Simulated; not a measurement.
# ThTe (WC type): response to moved atoms and strain

Aim: move atoms of ThTe (WC type) or strain its cell, and read the forces, the stress and the rise in energy. The start comes from a prototype table, not from a measured structure.

Program: an electronic-structure code. Level of theory: DFT LDA, scalar-relativistic, plane waves, PAW. These are calculated values, not measurements.

3 further runs of the same task are left out: 2 that didn't finish, 1 set aside as unsound or not needed.

**1. Starting point**

The structure is hexagonal, space group P-6m2 (No. 187). Conventional cell: a = 3.941 Å, b = 3.941 Å, c = 4.420 Å, α = 90.00°, β = 90.00°, γ = 120.00°. Around Th (site symmetry -6m2) lie 6 Te at 3.17 Å. Around Te (site symmetry -6m2) lie 6 Th at 3.17 Å.

Structure file:

```
CELL_PARAMETERS angstrom
3.94147 0.00000 0.00000
-1.97073 3.41341 0.00000
0.00000 0.00000 4.42044
ATOMIC_POSITIONS crystal
Th 0.00000 0.00000 0.00000
Te 0.66667 0.33333 0.50000
```

This cell comes from an earlier session at LDA: 29.736 Å³/atom at 0.04 GPa, on a 10×10×8 mesh.

The changes: atom 2 (Te) moved 0.12 Å along z; strain e6 = -0.02, atoms carried along.

**2. Atom 2 (Te) moved 0.12 Å along z**

input.yaml reads:

```yaml
crystal:
  lattice:
    - [3.9414676478, -1.0e-10, 0.0]
    - [-1.9707338238, 3.4134111113, 0.0]
    - [0.0, 0.0, 4.4204375899]
  atoms:
    - { symbol: Th, position: [0.0, 0.0, 0.0] }
    - { symbol: Te, position: [0.6666666667, 0.3333333333, 0.5271466337] }
basis:
  ecutwfc: 420
  ecutrho_ratio: 4
kpoints:
  mp_grid: { grid: [10, 10, 8] }
hamiltonian:
  xc: lda
scf:
  occupations: { method: gaussian, width: 0.05 }
output:
  forces: true
  stress: true
  eigenvalues: true
  write_density: true
  write_potential: true
  elf: true
  volumetric_format: npy
```

Launch:

```console
> dft run input.yaml --threads 4 --pin off --max-ram 4096MiB --backend cpu --events-out ev --progress --plain --runs-dir out
```

Standard output:

```text
Warning: RAYON_NUM_THREADS=4 ignored (pool sized by the plan → 4); use --threads N
Engine: dft, aarch64-unknown-linux-gnu
Pseudopotentials: kind: paw
Pseudopotential: Th, paw, valence charge 12, recommended cutoff 420 eV (normal), Th.paw
Pseudopotential: Te, paw, valence charge 16, recommended cutoff 420 eV (normal), Te.paw
Functional definition: SPW92
  exchange = slater_x
  correlation = pw_c
Crystal: 2 atoms, lattice volume = 59.472 Å³
Basis set: ecut = 420 eV, 1167 PW (Γ)
Bands: 18, of which v1, the nominal top of the filled ones, is band 14 counted from 1 (13 counted from 0)
Symmetry: 6 space group operations
Space group: P3m1 (ITA 156), of the structure as read, at distance tolerance 3.9e-5 Å
k-points: 94 of 800 (time reversal used)
Non-local potential: Th, projectors of the file, l = 0: 3, l = 1: 2, l = 2: 2, l = 3: 3
Non-local potential: Te, projectors of the file, l = 0: 2, l = 1: 2, l = 2: 2, l = 3: 2
PAW form: soft (Blöchl's): semilocal exchange-correlation on the pseudo side does not see the compensation charge
PAW frozen core: Th, regenerated for the run's functional, and the local potential with it (the file was generated under x = pbe(κ = 0.804, μ = 0.2195149727645171), c = pbe(β = 0.06672455060314922))
PAW frozen core: Te, regenerated for the run's functional, and the local potential with it (the file was generated under x = pbe(κ = 0.804, μ = 0.2195149727645171), c = pbe(β = 0.06672455060314922))
PAW one-centre angular grid: Th, 590 points (default); XC on 64 Gauss nodes
PAW one-centre angular grid: Te, 590 points (default); XC on 64 Gauss nodes
Initial density: superposition of atomic densities (neutral atoms: chi_scale 0, normalization atom), corrected by the library's trained network
Initial wavefunctions: pseudopotential atomic-orbital guess
Functional: x = slater, c = lda
SCF iter   1: F=—  HF=-19701.666964 eV  |F-HF|=—  |Δ(HF+E_count)|=         —  Δρ=7.37e-3  dr2=2.03e-2  ethr=1.77e-3  ⟨swp⟩=5.8  Hψ=8375  notcnv=0
preconditioner: auto → Kerker (q_TF=auto, 2.406 Å⁻¹)  [metal: Δε(μ)=0.026 eV  Ē_g=10.905 eV  σ=0.050 eV  W_gap=0.27  n_scr=20 (ndim 8)  ℏωp=19.3 eV  f_vac=0.000  D(μ)=1.25/eV (n_scr^D=8)]
SCF iter   2: F=—  HF=-19701.663082 eV  |F-HF|=—  |Δ(HF+E_count)|=   3.88e-3  Δρ=4.18e-3  dr2=6.92e-3  ethr=7.26e-5  ⟨swp⟩=1.8  Hψ=2656  notcnv=0
SCF iter   3: F=—  HF=-19701.661539 eV  |F-HF|=—  |Δ(HF+E_count)|=   1.54e-3  Δρ=4.56e-4  dr2=1.10e-4  ethr=2.47e-5  ⟨swp⟩=2.1  Hψ=2569  notcnv=0
SCF iter   4: F=—  HF=-19701.661504 eV  |F-HF|=—  |Δ(HF+E_count)|=   3.53e-5  Δρ=1.05e-4  dr2=1.32e-5  ethr=3.92e-7  ⟨swp⟩=2.0  Hψ=2907  notcnv=0
SCF iter   5: F=—  HF=-19701.661496 eV  |F-HF|=—  |Δ(HF+E_count)|=   8.26e-6  Δρ=4.17e-5  dr2=2.33e-6  ethr=4.73e-8  ⟨swp⟩=2.0  Hψ=2911  notcnv=0
SCF iter   6: F=—  HF=-19701.661495 eV  |F-HF|=—  |Δ(HF+E_count)|=   5.65e-7  Δρ=1.26e-5  dr2=2.02e-7  ethr=8.33e-9  ⟨swp⟩=2.0  Hψ=2024  notcnv=0
SCF iter   7: F=-19701.661495 eV  HF=-19701.661495 eV  |F-HF|=9.24e-10  |Δ(HF+E_count)|=   4.92e-8  Δρ=2.69e-6  dr2=6.08e-9  ethr=3.57e-10  ⟨swp⟩=11.3  Hψ=13159  notcnv=0
SCF 1 converged in 7 iterations: F = -19701.661495 eV  dr2 = 6.08e-9
SCF converged after 7 iterations
Free energy (F): -19701.661495 eV
Harris-Foulkes:  -19701.661495 eV  (|F-HF|=9.24e-10)
Internal energy: -19701.659926 eV  (E = F + TS)
E sigma→0 (E₀):  -19701.660711 eV
Entropy (-TS):   -0.001569 eV (-0.785 meV/atom)
Fermi energy:    14.297998 eV
--- Per-component energies (eV) ---
  E_band       = -212.533725
  E_kinetic    = 409.714134
  E_local      = -1499.130185  (includes V_loc(G=0)·N_el)
  E_nonlocal   = -143.460317
  E_hartree    = 869.411021
  E_xc         = -511.984903
  E_vxc        = -286.229453  (∫ρ·V_xc dr)
  E_paw        = -16200.566402  (= ΣΔE_a)
  E_vpaw       = -432.249593  (= ΣTr[D̂ρ^β])
  E_aug_tail   = -0.000192  (compensation charges beyond the density's cutoff)
  E_ewald      = -2626.562622
  E_core_change = 0.919540  (= ΣΔE_core)
  E_smearing   = -0.001569  (= −TS)
  E_closure    = -0.000000  (closes the sum)
  Σ components = -19701.661495   (vs F -19701.661495, Δ=0.00e0)
--- Forces (eV/Å), atoms counted from 1 ---
  atom   1  Th     0.00000000    -0.00000000     0.96973140
  atom   2  Te     0.00000000     0.00000000    -0.96970042
  max |Σ_I F_I| component: 3.10e-5 eV/Å
--- Stress (GPa, compression-positive) ---
        0.605236       0.000000       0.000000
        0.000000       0.605236       0.000000
        0.000000       0.000000       0.723933
  P = ⅓ Tr σ = 0.6448 GPa (6.448 kbar)
--- Band table (eV; the first three rows and the last of 94) ---
  k-point 0: bands = ["-26.0251", "-23.0913", "-23.0913", "-23.0804", "-23.0615", "-23.0615", "-4.0430", "-3.4350", "-3.4350", "1.2382", "11.2654", "11.9288", "11.9288", "12.0957", "14.4924", "15.4343", "15.4343", "15.4976"]
  k-point 1: bands = ["-26.0240", "-23.0914", "-23.0914", "-23.0803", "-23.0615", "-23.0615", "-4.1328", "-3.4309", "-3.4309", "1.4466", "10.4916", "11.9426", "11.9426", "12.6578", "14.5470", "15.2629", "15.2629", "15.5721"]
  k-point 2: bands = ["-26.0215", "-23.0916", "-23.0916", "-23.0801", "-23.0614", "-23.0614", "-4.3319", "-3.4209", "-3.4209", "1.9656", "9.3596", "11.9708", "11.9708", "13.4307", "14.6627", "15.0048", "15.0048", "15.6115"]
  k-point 93: bands = ["-25.9727", "-23.0935", "-23.0864", "-23.0769", "-23.0592", "-23.0576", "-4.1209", "-4.0981", "-3.9083", "2.2968", "8.9486", "10.4078", "11.2524", "14.3573", "15.1445", "15.5316", "15.5787", "15.7868"]
```

Wall time 6.8 s (4 threads of Arm Neoverse N1, shared host); peak memory 0.52 GiB.

In short: volume 29.736 Å³/atom, pressure 0.64 GPa, metallic.

Forces on the atoms, as numbers:

| atom | x (eV/Å) | y (eV/Å) | z (eV/Å) |
| --- | --- | --- | --- |
| Th1 | 0.000 | 0.000 | 0.970 |
| Te2 | 0.000 | 0.000 | -0.970 |

Density in a lattice plane of the grid's cell (edges 3.94 and 4.42 Å, at 0.000 of the third edge), which holds Th.

Ten even steps from ' ' (0.09 e/Å³) to '@' (1.53 e/Å³):
```
====##@@@@**--..              ..--**@@@@##==
##%%@@@@%%++--..              ..--++%%@@@@%%
@@@@@@%%++--....              ....--++%%@@@@
####**==--::..                  ..::--==**##
----::::....                      ....::::--
......              ......              ....
                ..............              
              ..................            
              ........::........            
              ........::........            
                ..............              
                  ..........                
                                            
......                                  ....
----::::..                          ..::::--
####**==--....                  ....--==**##
@@@@@@%%++--..                  ..--++%%@@@@
##%%@@@@%%++::..              ..::++%%@@@@%%
====##@@@@**--..              ..--**@@@@##==
----++@@@@##==::              ::==##@@@@++--
```
Columns run along the first of these edges and rows up along the second, over one cell in 22 and 20 even steps from the bottom left corner. Atoms in the plane (fractional): Th at (1.00, 0.00).

ELF in the same plane.

Values, 12 rows by 10 columns:
```
0.14 0.56 0.79 0.39 0.19 0.27 0.19 0.39 0.79 0.56
0.80 0.82 0.60 0.20 0.23 0.35 0.23 0.20 0.60 0.82
0.61 0.49 0.23 0.21 0.44 0.54 0.44 0.21 0.23 0.49
0.18 0.16 0.21 0.45 0.61 0.62 0.61 0.45 0.21 0.16
0.15 0.19 0.37 0.61 0.61 0.58 0.61 0.61 0.37 0.19
0.19 0.24 0.43 0.62 0.60 0.57 0.60 0.63 0.43 0.24
0.15 0.18 0.33 0.56 0.62 0.61 0.62 0.56 0.33 0.18
0.21 0.17 0.16 0.34 0.54 0.59 0.54 0.34 0.16 0.17
0.67 0.54 0.23 0.15 0.30 0.41 0.30 0.15 0.23 0.54
0.81 0.82 0.63 0.20 0.17 0.26 0.17 0.20 0.63 0.83
0.14 0.56 0.81 0.42 0.19 0.25 0.19 0.42 0.81 0.56
0.04 0.17 0.82 0.52 0.21 0.26 0.21 0.52 0.82 0.17
```
Columns run along the first of these edges and rows up along the second, over one cell in 10 and 12 even steps from the bottom left corner. Atoms in the plane (fractional): Th at (1.00, 0.00).

Both are smooth fields of the valence electrons: close to the nuclei they are not physical.

Maxima of ELF outside the ion cores: 0.70 between the atoms, 2.2 Å from Th; 0.68 beside Te, off the lines to its neighbours, 1.3 Å from Te.

ELF in the plane through atom 1 (Th) and two of its nearest Te neighbours, 7.2 Å on a side, that atom in the middle and its first bond to the right.

Ten even steps from ' ' (0.00) to '@' (0.82):
```
++@@@@%%##@@@@++::==##**++--::--++**##==::::--==++
**@@**    ==@@%%--==##**::      --**##**----==**%%
**@@**..  ++@@%%--==##**--      --**##**--::==**##
==@@@@%%%%@@%%++::--##**++==--==**####==....::--==
::--**######++::::--++**############==......::::::
--......::::::::::::::--====++++++--::..::==++++==
==..  ....::----::::--==++==--::....::++##########
==......::::::::--**%%@@@@@@%%==..::++##****++++**
::..  ..........==%%@@++::++@@%%==--**##++::  ..--
..        ..  ..==@@##      %%@@++--****==      ..
    ....::......==@@@@++::++@@%%==--****++::  ..--
..::==++****==::::++%%@@@@@@%%++::::++##****++++**
==**########%%**--..::==++++==::::::--++**########
**####******##%%++::    ....::----::::::::--------
**##********####**--......::----::--==**####**--..
++**********##**++::......::::::::**@@@@%%@@@@%%--
==****########++--..    ........::##@@++  ..**@@##
::--==++****++--..      ......  ::%%@@==    **@@##
....::::::::::........::----::..::**@@@@##%%@@%%==
```
Atoms in the plane (Å from the middle): Te (3.1, 0.0), Th (2.5, -3.0), Te (0.6, 3.0), Th (0.0, 0.0), Th (-2.5, 3.0).

**3. Strain e6 = -0.02, atoms carried along**

input.yaml reads:

```yaml
crystal:
  lattice:
    - [3.9414676478, -0.0394146766, 0.0]
    - [-2.0048679349, 3.4331184495, 0.0]
    - [0.0, 0.0, 4.4204375899]
  atoms:
    - { symbol: Th, position: [0.0, 0.0, 0.0] }
    - { symbol: Te, position: [0.6666666667, 0.3333333333, 0.5] }
basis:
  ecutwfc: 420
  ecutrho_ratio: 4
kpoints:
  mp_grid: { grid: [10, 10, 8] }
hamiltonian:
  xc: lda
scf:
  occupations: { method: gaussian, width: 0.05 }
output:
  forces: true
  stress: true
  eigenvalues: true
```

Launch:

```console
> dft run input.yaml --threads 4 --pin off --max-ram 4096MiB --backend cpu --events-out ev --progress --plain --runs-dir out
```

Standard output (excerpt; [...] marks lines left out):

```text
Warning: RAYON_NUM_THREADS=4 ignored (pool sized by the plan → 4); use --threads N
[...]
[... 4 set-up lines as earlier in the session ...]
[...]
Crystal: 2 atoms, lattice volume = 59.466 Å³
Basis set: ecut = 420 eV, 1163 PW (Γ)
Bands: 18, of which v1, the nominal top of the filled ones, is band 14 counted from 1 (13 counted from 0)
Symmetry: 2 space group operations
Space group: Pm (ITA 6), of the structure as read, at distance tolerance 3.9e-5 Å
k-points: 260 of 800 (time reversal used)
[...]
SCF iter   1: F=—  HF=-19701.721669 eV  |F-HF|=—  |Δ(HF+E_count)|=         —  Δρ=7.31e-3  dr2=1.96e-2  ethr=1.77e-3  ⟨swp⟩=5.9  Hψ=22971  notcnv=0
[...]
SCF iter   7: F=-19701.716176 eV  HF=-19701.716176 eV  |F-HF|=7.64e-11  |Δ(HF+E_count)|=   4.89e-8  Δρ=2.55e-6  dr2=4.66e-9  ethr=3.57e-10  ⟨swp⟩=6.6  Hψ=21850  notcnv=0
[...]
SCF converged after 7 iterations
Free energy (F): -19701.716176 eV
[...]
E sigma→0 (E₀):  -19701.715398 eV
Entropy (-TS):   -0.001556 eV (-0.778 meV/atom)
Fermi energy:    14.305755 eV
[...]
--- Forces (eV/Å), atoms counted from 1 ---
  atom   1  Th    -0.10890818    -0.00155980     0.00000000
  atom   2  Te     0.10890910     0.00155977    -0.00000000
[...]
--- Stress (GPa, compression-positive) ---
        0.051855       0.840324      -0.000000
        0.840324       0.054148      -0.000000
       -0.000000      -0.000000       0.090024
  P = ⅓ Tr σ = 0.0653 GPa (0.653 kbar)
--- Band table (eV; the first three rows and the last of 260) ---
  k-point 0: bands = ["-26.0320", "-23.0836", "-23.0826", "-23.0728", "-23.0551", "-23.0546", "-4.0354", "-3.4516", "-3.4171", "1.2264", "11.5508", "11.7961", "11.9008", "12.0622", "14.4856", "15.3911", "15.4546", "15.4843"]
[...]
```

It took 13 s on 4 threads of Arm Neoverse N1, shared host; peak memory 0.66 GiB.

Read off: volume 29.733 Å³/atom, pressure 0.07 GPa, metallic.

Forces on the atoms, as numbers:

| atom | x (eV/Å) | y (eV/Å) | z (eV/Å) |
| --- | --- | --- | --- |
| Th1 | -0.109 | -0.002 | 0.000 |
| Te2 | 0.109 | 0.002 | 0.000 |

**4. Results**

| change | change of free energy (meV/atom) | largest force (eV/Å) | largest change of stress (GPa) |
| --- | --- | --- | --- |
| atom 2 (Te) moved 0.12 Å along z | 28.89 | 0.970 | 0.65 |
| strain e6 = -0.02, atoms carried along | 1.55 | 0.109 | 0.84 |

Moving atom 2 by 0.12 Å meets a restoring force of 0.970 eV/Å along the move, a force constant of about 8.1 eV/Å². The strain e6 = -0.02 changes that stress component by +0.84 GPa (compression positive), a ratio of 42 GPa; that is a secant over a finite strain with the atoms carried along, not the elastic constant. No change lowers the energy by more than 0.5 meV/atom; other distortions weren't tried. Spin–orbit coupling is left out, though the cell holds Th; in elements this heavy it can shift levels and gaps by tenths of an eV.
